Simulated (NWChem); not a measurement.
Molecule: C₈H₆; SMILES C(c1ccccc1)#C

Program: NWChem. Pople sets run with spherical d functions. Each level has its own optimisation. Computed dipoles belong to the equilibrium geometry; the measured one is vibrationally averaged.

Measured dipole moment: 0.66 D (NIST CCCBDB, as tabulated in the package chemicals).

### Question
Which of these levels lies farthest from the measured value, and how do the others fare: PBE0/def2-SVP; Hartree-Fock/6-31G*; PBE/def2-SVP; Hartree-Fock/STO-3G; Hartree-Fock/3-21G; LDA (Slater exchange, VWN5)/def2-SVP; B3LYP/6-31G*; BLYP/def2-SVP?

### Answer
Hartree-Fock/STO-3G.
| level | dipole moment (D) | computed − measured |
|---|---|---|
| Hartree-Fock/STO-3G | 0.51 | -0.15 |
| Hartree-Fock/3-21G | 0.67 | +0.01 |
| Hartree-Fock/6-31G* | 0.69 | +0.03 |
| B3LYP/6-31G* | 0.63 | -0.03 |
| LDA (Slater exchange, VWN5)/def2-SVP | 0.61 | -0.05 |
| PBE/def2-SVP | 0.62 | -0.04 |
| BLYP/def2-SVP | 0.63 | -0.03 |
| PBE0/def2-SVP | 0.65 | -0.01 |
